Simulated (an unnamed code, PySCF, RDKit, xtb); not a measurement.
# CH2Cl2Sn2: a search for the lowest isomer

Task: start from the formula CH2Cl2Sn2, draw up candidate structures, narrow them down in stages, and characterise the one that lies lowest at 298.15 K.

Plan: many cheap relaxations first (GFN2-xTB), then density-functional screening, relaxation at BLYP-D3(BJ)/def2-SVP, vibrations and a final energy. The numbers are computed, not measured.

3 further runs of the same task are left out: 3 set aside as unsound or not needed.

## 1. Candidates

All bonding patterns within simple valence rules are listed by program: one Lewis structure each, at most two rings and one unusual centre or charged pair. O–O, O–halogen and N–halogen bonds and N–N–N chains are not drawn. That gives 67 candidates.

c002 Cl/[CH]=[SnH]/[Sn][Cl]; c010 [Cl][Sn]/[CH]=[SnH]\[Cl]; c019 [Cl][Sn]([Cl])=[CH][SnH] (triplet); c026 Cl[C@@H]1[SnH]=[Sn]1[Cl]; c029 Cl[CH](Cl)[Sn]#[SnH]; c047 Cl[C]1(Cl)[SnH]=[SnH]1; c050 [C+]#[SnH-][SnH]([Cl])[Cl]; c051 Cl[CH2][Sn]([Cl])=[Sn] (triplet); c075 [Cl][SnH2][C](Cl)=[Sn]; c077 [Cl][Sn]/[CH]=[SnH]\[Cl] (triplet); c081 [Cl][SnH2][C](Cl)=[Sn] (triplet); c107 Cl[C@H]1[Sn][Sn@@H]1[Cl]; c120 Cl[C]1=[Sn]([Cl])[SnH2]1; c124 Cl[C]1(Cl)[Sn][SnH2]1; c125 Cl[C]#[Sn][SnH2][Cl]; c178 Cl/[CH]=[Sn](/[Cl])[SnH] (triplet); c179 Cl/[CH]=[SnH]\[Sn][Cl] (triplet); c183 [Cl][Sn][C](Cl)=[SnH2] (triplet); c220 [Cl]/[SnH]=[C](/Cl)[SnH] (triplet); c230 Cl[C]#[SnH-][SnH+][Cl]; c232 [Cl][Sn]#[C][SnH2][Cl]; c246 [Cl][SnH]=[C]=[SnH][Cl]; c259 [CH]#[Sn-]([Cl])[SnH+][Cl]; c274 [Cl][Sn@@H]1[C+]=[Sn@@H-]1[Cl]; c284 Cl[C](Cl)=[SnH][SnH]; c290 [Cl][Sn]1([Cl])[CH]=[SnH]1; c336 [Cl]/[SnH]=[C](\Cl)[SnH]; c350 Cl[CH](Cl)[SnH]=[Sn]; c353 Cl[CH2][Sn]#[Sn][Cl]; c388 [Cl][Sn][C](Cl)=[SnH2]; c442 [Cl][Sn]1=[Sn]([Cl])[CH2]1; c479 [Cl][Sn-]1([Cl])=[C+][SnH2]1; c486 Cl/[CH]=[Sn](/[Cl])[SnH]; c519 [Cl][SnH]([Cl])[CH]=[Sn]; c522 [CH2]=[Sn]=[Sn]([Cl])[Cl]; c534 [Cl][SnH]([Cl])[CH]=[Sn] (triplet); c551 [Cl][Sn]([Cl])=[C]=[SnH2]; c553 Cl[C](Cl)=[Sn]=[SnH2]; c569 [C+]#[Sn-]([Cl])[SnH2][Cl]; c586 [CH2]=[Sn]([Cl])[Sn][Cl] (triplet); and 27 more.

Candidates are built by distance geometry, with a force field where one applies, in up to four conformers (letters a to d). 10 starts with atoms placed at random are added, to find patterns that the rules miss.

## 2. Cheap relaxation of all starts

All 99 starts are relaxed the same way. One of them, c112 (atoms placed at random), in full:

Contents of start.xyz:

```xyz
7
c112
C     -1.435830     0.683590     1.169940
Cl     1.326550     1.282520     0.364280
Cl    -0.103950    -0.815400     1.663070
Sn    -0.798100    -0.601630    -1.600180
Sn     0.386740    -2.258730     0.240570
H     -1.125620    -0.657440     0.648230
H      0.484280    -1.586730    -1.318040
```

The run is started by

```sh
$ xtb start.xyz --gfn 2 --opt
```

Log, shortened:

```text
* xtb version 6.7.1
[...]
          :  # basis functions                  46          :
[...]
          :  # electrons                        28          :
[...]
          :  Hamiltonian                  GFN2-xTB          :
[...]
          :  net charge                          0          :
          :  unpaired electrons                  0          :
[...]
   *** convergence criteria satisfied after 38 iterations ***
[...]
   *** GEOMETRY OPTIMIZATION CONVERGED AFTER 29 ITERATIONS ***
[...]
   *** convergence criteria satisfied after 3 iterations ***
[...]
         ::                     SUMMARY                     ::
         :::::::::::::::::::::::::::::::::::::::::::::::::::::
         :: total energy             -16.475793147727 Eh    ::
         :: gradient norm              0.000494774752 Eh/a0 ::
         :: HOMO-LUMO gap              1.942827864015 eV    ::
         ::.................................................::
         :: SCC energy               -16.500488522924 Eh    ::
         :: -> isotropic ES            0.002298980201 Eh    ::
         :: -> anisotropic ES          0.000200198636 Eh    ::
         :: -> anisotropic XC         -0.000767202128 Eh    ::
         :: -> dispersion             -0.010240504420 Eh    ::
         :: repulsion energy           0.024695375197 Eh    ::
         :: add. restraining           0.000000000000 Eh    ::
         :: total charge               0.000000000000 e     ::
         :::::::::::::::::::::::::::::::::::::::::::::::::::::
[...]
        14        2.0000           -0.3368442              -9.1660 (HOMO)
        15                         -0.2654466              -7.2232 (LUMO)
[...]
     #   Z          covCN         q      C6AA      α(0)
     1   6 C        2.700    -0.122    31.082     9.125
     2  17 Cl       1.863    -0.042   100.497    15.337
     3  17 Cl       1.863    -0.042   100.498    15.337
     4  50 Sn       1.990     0.186   458.309    45.908
     5  50 Sn       1.981     0.187   458.433    45.923
     6   1 H        0.923     0.003     3.000     2.709
     7   1 H        0.565    -0.171    11.474     5.615
[...]
     #   Z sym  total        # sym  WBO       # sym  WBO       # sym  WBO
 ---------------------------------------------------------------------------
     1   6 C    2.870 --     6 H    0.987     2 Cl   0.864     3 Cl   0.862
     2  17 Cl   1.527 --     1 C    0.864     4 Sn   0.645
     3  17 Cl   1.527 --     1 C    0.862     5 Sn   0.647
     4  50 Sn   2.297 --     5 Sn   1.101     2 Cl   0.645     7 H    0.483
     5  50 Sn   2.295 --     4 Sn   1.101     3 Cl   0.647     7 H    0.478
     6   1 H    1.000 --     1 C    0.987
     7   1 H    0.971 --     4 Sn   0.483     5 Sn   0.478
 ---------------------------------------------------------------------------
[...]
molecular dipole:
                 x           y           z       tot (Debye)
 q only:       -0.445      -0.762      -0.834
   full:       -0.791      -1.160      -1.255       4.788
molecular quadrupole (traceless):
[...]
          | TOTAL ENERGY              -16.475793147727 Eh   |
          | GRADIENT NORM               0.000494774752 Eh/α |
          | HOMO-LUMO GAP               1.942827864015 eV   |
           -------------------------------------------------
[...]
```

Hardware: 2 threads of Intel Xeon Platinum 8488C (Sapphire Rapids), shared host.

## 3. The minima found

98 of the 99 relaxations converged; 12 ended on a minimum already found. 86 distinct structures remain, the lowest 22 here:

```csv
label,start,SMILES after,spin,energy (kcal/mol),note
c522a,drawn,[CH2]1[Sn]2[Cl][Sn]1[Cl]2 ‡,singlet,0.0,bonds changed
c635a,drawn,[Cl][Sn]1[CH2][Sn][Cl]1 ‡,singlet,4.8,bonds changed
c890a,drawn,[Cl][Sn]1[CH2][Sn][Cl]1 ‡,singlet,4.8,bonds changed
c890b,drawn,[Cl][Sn][CH2][Sn][Cl] ‡,singlet,5.9,bonds changed
c442a,drawn,[Cl][Sn][CH2][Sn][Cl] ‡,singlet,6.0,bonds changed
c790b,drawn,[Cl]1[SnH][CH]2[Cl][Sn]12 ‡,singlet,39.9,bonds changed
c986,random,[Cl][Sn][Sn]1[CH2][Cl]1 ‡,singlet,40.0,
c107a,drawn,[Cl][Sn][CH]1[Cl][SnH]1 ‡,singlet,41.7,bonds changed
c486a,drawn,[Cl][Sn][CH]1[Cl][SnH]1 ‡,singlet,42.1,bonds changed
c011,random,[CH]1[Cl][SnH][Cl][Sn]1 ‡,singlet,43.7,
c898,random,[Cl][Sn]1[Cl][CH]1[SnH] ‡,singlet,44.8,
c002a,drawn,[Cl][Sn]1[Cl][CH]1[SnH] ‡,singlet,44.9,bonds changed
c002b,drawn,[Cl][Sn]1[Cl][CH]1[SnH] ‡,singlet,44.9,bonds changed
c026a,drawn,[Cl][Sn]1[Cl][CH]1[SnH] ‡,singlet,45.0,bonds changed
c230a,drawn,[Cl][CH]1[Sn]2[H][Sn]1[Cl]2 ‡,singlet,46.5,H-bridged
c909a,drawn,[Cl][CH]1[Sn]2[H][Sn]1[Cl]2 ‡,singlet,46.5,H-bridged
c807b,drawn,[Cl][Sn][CH]([Cl])[SnH] ‡,singlet,50.5,bonds changed
c336a,drawn,[Cl][Sn][CH]([Cl])[SnH] ‡,singlet,50.5,bonds changed
c807a,drawn,[Cl][Sn][CH]([Cl])[SnH] ‡,singlet,50.5,bonds changed
c120a,drawn,[Cl][Sn][CH]([Cl])[SnH] ‡,singlet,50.5,bonds changed
c921a,drawn,[CH2][Sn]1[Cl][Sn]1[Cl] ‡,triplet,51.9,bonds changed
c954a,drawn,[Cl][SnH]1[CH][Sn][Cl]1 ‡,singlet,65.3,bonds changed
```

‡ marks the bonded skeleton alone, with all bonds drawn single: no Lewis structure was assigned that passes a check against the bond lengths.

GFN2-xTB has no spin polarisation, so it can't rank spin states and is rough for open shells.

## 4. Single points on the low minima

A choice of the minima (the low ones first, few conformers of a pattern, up to a cap) and the lowest that fell apart get a single point at r2SCAN-D4/def2-SVP on the tight-binding geometry, and one at HF/STO-3G for comparison. The lowest singlets are also tried as triplets at the same geometry (label ending in t). The first, c522a:

Contents of input.yaml:

```yaml
basis:
  gaussian:
    orbitals: def2-SVP
crystal:
  periodic: [false, false, false]
  atoms:
    - {symbol: C, position_ang: [-0.318857, -0.401515, -0.381010]}
    - {symbol: Cl, position_ang: [2.552771, 0.753742, 0.176536]}
    - {symbol: Cl, position_ang: [0.872494, -1.204640, 2.414951]}
    - {symbol: Sn, position_ang: [1.570940, -1.629306, -0.037983]}
    - {symbol: Sn, position_ang: [0.240311, 1.037626, 1.296747]}
    - {symbol: H, position_ang: [-1.251257, -0.949013, -0.214352]}
    - {symbol: H, position_ang: [-0.393484, 0.057323, -1.371257]}
hamiltonian:
  xc: {name: r2SCAN}
  dispersion: d4
scf:
  lower_state_search: off
```

The run is started by

```sh
$ dft run input.yaml --threads 2 --pin off --max-ram 4350MiB --events-out events.jsonl --progress --plain --runs-dir runs
```

Log, shortened:

```text
Warning: RAYON_NUM_THREADS=2 ignored (pool sized by the plan → 2); use --threads N
Functional definition: r2SCAN
  name "r2SCAN"
[...]
1246 factors; their error is unknown
[...]
mean field -37774.74964192 eV, -1388.1964446956 hartree, gradient 2.9e-6 eV, S^2 0.000000; 0 other end points of the search recorded, 0 dependent functions left out
reference -37774.74965259 eV, -1388.1964450877 hartree; 43, 43 occupied and 69, 69 virtual orbitals, 1246 factors
Total energy: -37774.81939284 eV, -1388.1990079948 hartree
Checks for a lower state left out: stability, starts, cluster_reference, orbital_swaps, neighbouring_geometries, increment
```

Run time: 2 s. Hardware: 2 threads of Intel Xeon Platinum 8488C (Sapphire Rapids), shared host.

Relative energies in kcal/mol, each column from its lowest structure that stays in one piece:

```csv
label,SMILES,spin,GFN2-xTB,HF/STO-3G,r2SCAN-D4/def2-SVP
c522a,[CH2]1[Sn]2[Cl][Sn]1[Cl]2 ‡,singlet,0.0,0.0,0.0
c890a,[Cl][Sn]1[CH2][Sn][Cl]1 ‡,singlet,4.8,19.5,11.8
c635a,[Cl][Sn]1[CH2][Sn][Cl]1 ‡,singlet,4.8,20.6,13.2
c890b,[Cl][Sn][CH2][Sn][Cl] ‡,singlet,5.9,25.9,19.3
c442a,[Cl][Sn][CH2][Sn][Cl] ‡,singlet,6.0,27.3,21.0
c890at,[Cl][Sn]1[CH2][Sn][Cl]1 ‡,triplet,–,–,46.9
c921a,[CH2][Sn]1[Cl][Sn]1[Cl] ‡,triplet,51.9,44.8,47.6
c522at,[CH2]1[Sn]2[Cl][Sn]1[Cl]2 ‡,triplet,–,–,60.6
c986,[Cl][Sn][Sn]1[CH2][Cl]1 ‡,singlet,40.0,84.8,61.7
c790b,[Cl]1[SnH][CH]2[Cl][Sn]12 ‡,singlet,39.9,79.9,65.4
```

‡ marks the bonded skeleton alone, with all bonds drawn single: no Lewis structure was assigned that passes a check against the bond lengths.

## 5. Relaxing the best candidates

4 candidates are relaxed at BLYP-D3(BJ)/def2-SVP (chosen among the lowest in one piece). The first, c522a:

Contents of input.yaml:

```yaml
crystal:
  periodic: [false, false, false]
  atoms:
    - symbol: C
      position_ang: [-0.318857, -0.401515, -0.381010]
    - symbol: Cl
      position_ang: [2.552771, 0.753742, 0.176536]
    - symbol: Cl
      position_ang: [0.872494, -1.204640, 2.414951]
    - symbol: Sn
      position_ang: [1.570940, -1.629306, -0.037983]
    - symbol: Sn
      position_ang: [0.240311, 1.037626, 1.296747]
    - symbol: H
      position_ang: [-1.251257, -0.949013, -0.214352]
    - symbol: H
      position_ang: [-0.393484, 0.057323, -1.371257]
basis:
  gaussian: {orbitals: def2-SVP}
hamiltonian: {xc: {name: BLYP}, dispersion: d3bj}
scf: {lower_state_search: off}
relax: {f_tol: 0.003}
```

The run is started by

```sh
$ dft run input.yaml --threads 2 --pin off --max-ram 4350MiB --events-out events.jsonl --progress --plain --runs-dir runs
```

Log, shortened:

```text
Warning: RAYON_NUM_THREADS=2 ignored (pool sized by the plan → 2); use --threads N
[...]
Functional definition: BLYP
  name "BLYP"
[...]
1246 factors; their error is unknown
[...]
mean field -37768.77532525 eV, -1387.9768926074 hartree, gradient 1.0e-6 eV, S^2 0.000000; 0 other end points of the search recorded, 0 dependent functions left out
[...]
reference -37768.77564957 eV, -1387.9769045261 hartree; 43, 43 occupied and 69, 69 virtual orbitals, 1246 factors
relax step   1: F+E_penalty+E_count = -37769.50630890 eV  Δ(F+E_penalty+E_count) = +0.000e0 eV  max|allowed force component| = 1.126e0 eV/Å  Δτ_max = 0.0000 Å  (20 SCF iters, accepted)
[...]
relax step   6: F+E_penalty+E_count = -37769.73489984 eV  Δ(F+E_penalty+E_count) = -7.327e-5 eV  max|allowed force component| = 3.171e-3 eV/Å  Δτ_max = 0.0026 Å  (13 SCF iters, accepted)
[...]
relax step   7: F+E_penalty+E_count = -37769.73490370 eV  Δ(F+E_penalty+E_count) = -3.861e-6 eV  max|allowed force component| = 6.394e-4 eV/Å  Δτ_max = 0.0008 Å  (13 SCF iters, accepted)
Total energy: -37769.73522947 eV, -1388.0121684372 hartree
Atom 0 at    -0.309639    -0.401051    -0.371468 Å, force     0.000317     0.000034     0.000279 eV/Å
Atom 1 at     2.627134     0.822486     0.112181 Å, force    -0.000614    -0.000332     0.000051 eV/Å
Atom 2 at     0.834024    -1.270900     2.507937 Å, force    -0.000103     0.000261    -0.000639 eV/Å
Atom 3 at     1.535837    -1.657671    -0.088248 Å, force     0.000421    -0.000446    -0.000077 eV/Å
Atom 4 at     0.180648     1.058034     1.270417 Å, force    -0.000042     0.000485     0.000368 eV/Å
Atom 5 at    -1.245163    -0.965917    -0.175533 Å, force    -0.000034    -0.000061     0.000069 eV/Å
Atom 6 at    -0.349924     0.079236    -1.371654 Å, force     0.000056     0.000059    -0.000050 eV/Å
Dipole moment:    -0.359202    -0.031133    -0.296055 e Å
Checks for a lower state left out: stability, starts, cluster_reference, orbital_swaps, neighbouring_geometries, increment
```

Wall time 12 s (2 threads of Intel Xeon Platinum 8488C (Sapphire Rapids), shared host).

Energy change by step (eV): 0.0000, -0.1450, -0.2029, -0.2275, -0.2285, -0.2286, -0.2286.

After the run. Bond lengths: C1–Sn4 2.251 Å, Cl2–Sn4 2.717 Å, Cl3–Sn4 2.717 Å, C1–Sn5 2.251 Å, Cl2–Sn5 2.717 Å, Cl3–Sn5 2.717 Å, C1–H6 1.110 Å, C1–H7 1.110 Å. Some angles: C1–Sn4–Cl2 80.2°, C1–Sn4–Cl3 80.2°, Cl2–Sn4–Cl3 84.5°, Sn4–C1–Sn5 95.3°, Sn4–Cl2–Sn5 75.5°, Sn4–Cl3–Sn5 75.5°, C1–Sn5–Cl2 80.2°, C1–Sn5–Cl3 80.2°, Cl2–Sn5–Cl3 84.5°, Sn4–C1–H6 112.6°.

## 6. Ranking at BLYP-D3(BJ)/def2-SVP

```csv
label,spin,r2SCAN-D4/def2-SVP (kcal/mol),"BLYP-D3(BJ)/def2-SVP, relaxed (kcal/mol)",time,note
c890a,singlet,11.8,0.0,18 s,same minimum as c522a
c890b,singlet,19.3,0.0,13 s,same minimum as c522a
c635a,singlet,13.2,0.0,16 s,same minimum as c522a
c522a,singlet,0.0,0.0,12 s,
```

c890a: Bond lengths: C1–Sn4 2.251 Å, Cl2–Sn4 2.717 Å, Cl3–Sn4 2.717 Å, C1–Sn5 2.251 Å, Cl2–Sn5 2.717 Å, Cl3–Sn5 2.717 Å, C1–H6 1.110 Å, C1–H7 1.110 Å. Some angles: C1–Sn4–Cl2 80.1°, C1–Sn4–Cl3 80.1°, Cl2–Sn4–Cl3 84.5°, Sn4–C1–Sn5 95.3°, Sn4–Cl2–Sn5 75.5°, Sn4–Cl3–Sn5 75.5°, C1–Sn5–Cl2 80.1°, C1–Sn5–Cl3 80.1°, Cl2–Sn5–Cl3 84.5°, Sn4–C1–H6 112.6°.

c890b: Bond lengths: C1–Sn4 2.250 Å, Cl2–Sn4 2.717 Å, Cl3–Sn4 2.717 Å, C1–Sn5 2.250 Å, Cl2–Sn5 2.717 Å, Cl3–Sn5 2.717 Å, C1–H6 1.110 Å, C1–H7 1.110 Å. Some angles: C1–Sn4–Cl2 80.2°, C1–Sn4–Cl3 80.2°, Cl2–Sn4–Cl3 84.5°, Sn4–C1–Sn5 95.2°, Sn4–Cl2–Sn5 75.4°, Sn4–Cl3–Sn5 75.4°, C1–Sn5–Cl2 80.2°, C1–Sn5–Cl3 80.2°, Cl2–Sn5–Cl3 84.5°, Sn4–C1–H6 112.6°.

c635a: Bond lengths: C1–Sn4 2.251 Å, Cl2–Sn4 2.717 Å, Cl3–Sn4 2.717 Å, C1–Sn5 2.251 Å, Cl2–Sn5 2.717 Å, Cl3–Sn5 2.717 Å, C1–H6 1.110 Å, C1–H7 1.110 Å. Some angles: C1–Sn4–Cl2 80.1°, C1–Sn4–Cl3 80.1°, Cl2–Sn4–Cl3 84.5°, Sn4–C1–Sn5 95.3°, Sn4–Cl2–Sn5 75.5°, Sn4–Cl3–Sn5 75.5°, C1–Sn5–Cl2 80.1°, C1–Sn5–Cl3 80.1°, Cl2–Sn5–Cl3 84.5°, Sn4–C1–H6 112.6°.

c522a: Bond lengths: C1–Sn4 2.251 Å, Cl2–Sn4 2.717 Å, Cl3–Sn4 2.717 Å, C1–Sn5 2.251 Å, Cl2–Sn5 2.717 Å, Cl3–Sn5 2.717 Å, C1–H6 1.110 Å, C1–H7 1.110 Å. Some angles: C1–Sn4–Cl2 80.2°, C1–Sn4–Cl3 80.2°, Cl2–Sn4–Cl3 84.5°, Sn4–C1–Sn5 95.3°, Sn4–Cl2–Sn5 75.5°, Sn4–Cl3–Sn5 75.5°, C1–Sn5–Cl2 80.2°, C1–Sn5–Cl3 80.2°, Cl2–Sn5–Cl3 84.5°, Sn4–C1–H6 112.6°.

## 7. Harmonic analysis of the finalists

The lowest few in one piece go on as finalists. Harmonic vibrations at BLYP-D3(BJ)/def2-SVP test each finalist and give the zero-point energy and the thermal terms. The first, c522a:

Contents of input.yaml:

```yaml
crystal:
  periodic: [false, false, false]
  atoms:
    - {symbol: C, position_ang: [-0.309639, -0.401051, -0.371468]}
    - {symbol: Cl, position_ang: [2.627134, 0.822486, 0.112181]}
    - {symbol: Cl, position_ang: [0.834024, -1.270900, 2.507937]}
    - {symbol: Sn, position_ang: [1.535837, -1.657671, -0.088248]}
    - {symbol: Sn, position_ang: [0.180648, 1.058034, 1.270417]}
    - {symbol: H, position_ang: [-1.245163, -0.965917, -0.175533]}
    - {symbol: H, position_ang: [-0.349924, 0.079236, -1.371654]}
basis:
  gaussian: {orbitals: def2-SVP}
hamiltonian: {xc: {name: BLYP}, dispersion: d3bj}
scf: {lower_state_search: "off"}
phonons: {}
```

The run is started by

```sh
$ dft run input.yaml --threads 2 --pin off --max-ram 4350MiB --events-out events.jsonl --progress --plain --runs-dir runs
```

Log, shortened:

```text
Warning: RAYON_NUM_THREADS=2 ignored (pool sized by the plan → 2); use --threads N
Functional definition: BLYP
  name "BLYP"
[...]
1246 factors; their error is unknown
[...]
mean field -37768.99518434 eV, -1387.9849722801 hartree, gradient 2.2e-6 eV, S^2 0.000000; 0 other end points of the search recorded, 0 dependent functions left out
[...]
reference -37768.99551011 eV, -1387.9849842521 hartree; 43, 43 occupied and 69, 69 virtual orbitals, 1246 factors
[...]
1246 factors; their error is unknown
mean field -37768.99506993 eV, -1387.9849680756 hartree, gradient 1.4e-6 eV, S^2 0.000000; 0 other end points of the search recorded, 0 dependent functions left out
[...]
reference -37768.99539572 eV, -1387.9849800481 hartree; 43, 43 occupied and 69, 69 virtual orbitals, 1246 factors
[...]
1246 factors; their error is unknown
[...]
Total energy: -37769.73522940 eV, -1388.0121684343 hartree
Atom 0 at    -0.309639    -0.401051    -0.371468 Å, force     0.000338     0.000044     0.000248 eV/Å
Atom 1 at     2.627134     0.822486     0.112181 Å, force    -0.000608    -0.000324     0.000042 eV/Å
Atom 2 at     0.834024    -1.270900     2.507937 Å, force    -0.000099     0.000271    -0.000641 eV/Å
Atom 3 at     1.535837    -1.657671    -0.088248 Å, force     0.000403    -0.000451    -0.000070 eV/Å
Atom 4 at     0.180648     1.058034     1.270417 Å, force    -0.000055     0.000466     0.000389 eV/Å
Atom 5 at    -1.245163    -0.965917    -0.175533 Å, force    -0.000036    -0.000056     0.000076 eV/Å
Atom 6 at    -0.349924     0.079236    -1.371654 Å, force     0.000056     0.000050    -0.000044 eV/Å
Dipole moment:    -0.359201    -0.031133    -0.296054 e Å
Vibrations: 100.39 119.66 159.99 160.07 167.13 231.32 242.27 432.61 467.28 569.23 750.87 789.19 1299.13 2963.16 3046.23 cm⁻¹, zero-point energy 0.712818 eV
Checks for a lower state left out: stability, starts, cluster_reference, orbital_swaps, neighbouring_geometries, increment
```

Wall time 37 s (2 threads of Intel Xeon Platinum 8488C (Sapphire Rapids), shared host).

## 8. Zero-point energy and free-energy terms

At 298.15 K and 1 atm, ideal gas, rigid rotor and harmonic oscillator:

```csv
label,SMILES,spin,point group,lowest mode (cm⁻¹),zero-point (kcal/mol),G − E (kcal/mol)
c522a,[CH2]1[Sn]2[Cl][Sn]1[Cl]2 ‡,singlet,C2v,100,16.4,-5.7
```

‡ marks the bonded skeleton alone, with all bonds drawn single: no Lewis structure was assigned that passes a check against the bond lengths.

## 9. Energies at the top level

Each finalist gets a single point at CCSD(T)/def2-SVP + MP2/def2-TZVPP - MP2/def2-SVP.

c522a, CCSD(T)/def2-SVP:

Contents of input.yaml:

```yaml
crystal:
  periodic: [false, false, false]
  atoms:
    - symbol: C
      position_ang: [-0.309639, -0.401051, -0.371468]
    - symbol: Cl
      position_ang: [2.627134, 0.822486, 0.112181]
    - symbol: Cl
      position_ang: [0.834024, -1.270900, 2.507937]
    - symbol: Sn
      position_ang: [1.535837, -1.657671, -0.088248]
    - symbol: Sn
      position_ang: [0.180648, 1.058034, 1.270417]
    - symbol: H
      position_ang: [-1.245163, -0.965917, -0.175533]
    - symbol: H
      position_ang: [-0.349924, 0.079236, -1.371654]
basis:
  gaussian: {orbitals: def2-SVP}
correlation: {method: ccsd_t, frozen_orbitals: {Cl: 5, C: 1, Sn: 4, H: 0}}
```

The run is started by

```sh
$ dft run input.yaml --threads 2 --pin off --max-ram 4350MiB --events-out events.jsonl --progress --plain --runs-dir runs
```

Log, shortened:

```text
Warning: RAYON_NUM_THREADS=2 ignored (pool sized by the plan → 2); use --threads N
Functional definition: HF
  name "HF"
[...]
1254 factors; integrals over basis functions are off by at most 4.7e-4 eV
[...]
mean field -37674.96843782 eV, -1384.5295530791 hartree, gradient 6.8e-6 eV, S^2 0.000000; 0 other end points of the search recorded, 0 dependent functions left out
19 core orbitals not correlated: weight in the atoms' cores, before any rotation towards them, 1.000 or more for the frozen orbitals, at most 0.000 for the correlated occupied ones
reference -37674.96843782 eV, -1384.5295530791 hartree; 24, 24 occupied and 69, 69 virtual orbitals, 1254 factors
second order -15.90933436 eV of doubles, -0.00000000 eV of singles
cycle   1  -16.73151824 eV  change   -8.2e-1 eV  update   1.1e-1
[...]
cycle   9  -17.29673353 eV  change    2.4e-5 eV  update   4.2e-5
perturbative correction -0.58696802 eV, -0.0215706770 hartree
Total energy: -37692.85213937 eV, -1385.1867669891 hartree
```

Run time: 12 s. Hardware: 2 threads of Intel Xeon Platinum 8488C (Sapphire Rapids), shared host.

(Part 1 of 2 ends here.)
